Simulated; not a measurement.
Run this with the program, Python API and show what comes out.

`c3h6brn_bde.py`:
```python
'''X-H bond energies of C3H6BrN without relaxation.'''

import dft as az
from ase import Atoms


def total_energy(molecule, charge=0, unpaired=0):
    calc = (
        molecule.calculation()
        .basis(gaussian='def2-SVPD')
        .functional('PBE0')
    )
    if charge:
        calc = calc.charge(charge)
    if unpaired:
        calc = calc.spin('collinear', total=unpaired)
    report = calc.run(threads=1, backend='cpu').report
    if report['published_state_doubts']:
        print('  doubts:', report['published_state_doubts'])
    return report['free_energy_ev']

def without(molecule, index):
    rest = az.Crystal.molecule()
    for i, site in enumerate(molecule.cartesian_sites):
        if i != index:
            rest = rest.atom(site.symbol, site.position_ang)
    return rest


def main() -> None:
    atoms = Atoms(['C', 'C', 'N', 'C', 'Br', 'H', 'H', 'H', 'H', 'H', 'H'], positions=[
        [-0.8909, 0.6523, -0.503],
        [0.2562, -0.1922, -0.2954],
        [1.0891, -0.3963, -1.2534],
        [0.5373, -0.8026, 1.0578],
        [1.1254, 0.5646, 2.2315],
        [-1.1469, 0.8234, -1.5839],
        [-1.7895, 0.2611, -0.0269],
        [-0.7093, 1.7017, -0.0939],
        [0.8678, 0.1247, -2.0524],
        [1.2146, -1.6059, 1.052],
        [-0.4885, -1.1876, 1.4882],
    ])
    c3h6brn = az.Crystal.molecule_from_ase(atoms)

    whole = total_energy(c3h6brn, 0)
    hydrogen = total_energy(az.Crystal.molecule().atom('H', (0, 0, 0)), 0, 1)
    print(f'E(molecule) = {whole:.5f} eV, E(H) = {hydrogen:.5f} eV')
    for index in [7, 8, 10]:
        radical = total_energy(without(c3h6brn, index), 0, 1)
        print(f'H{index}: homolysis {(radical + hydrogen - whole):.3f} eV')
        anion = total_energy(without(c3h6brn, index), -1)
        print(f'H{index}: loss of a proton {(anion - whole):.3f} eV')


if __name__ == '__main__':
    main()
```

`python c3h6brn_bde.py` gives:
```text
E(molecule) = -74719.25901 eV, E(H) = -13.61361 eV
H7: homolysis 4.474 eV
H7: loss of a proton 16.771 eV
H8: homolysis 4.073 eV
H8: loss of a proton 17.134 eV
H10: homolysis 4.402 eV
H10: loss of a proton 16.939 eV
```

Reading the output:
- Total energies depend on the basis set; only differences at equal settings carry meaning.
- The geometry is a force-field or estimated start, not a minimum of this method, and the basis set is short of its limit. All parts are taken at fixed geometry, without zero-point energy.
- The spin-orbit lowering of heavy atoms is left out.
- Wall time of the script: 89 s on 1 thread of Arm Neoverse V1, on a shared host, peak memory 0.62 GiB.
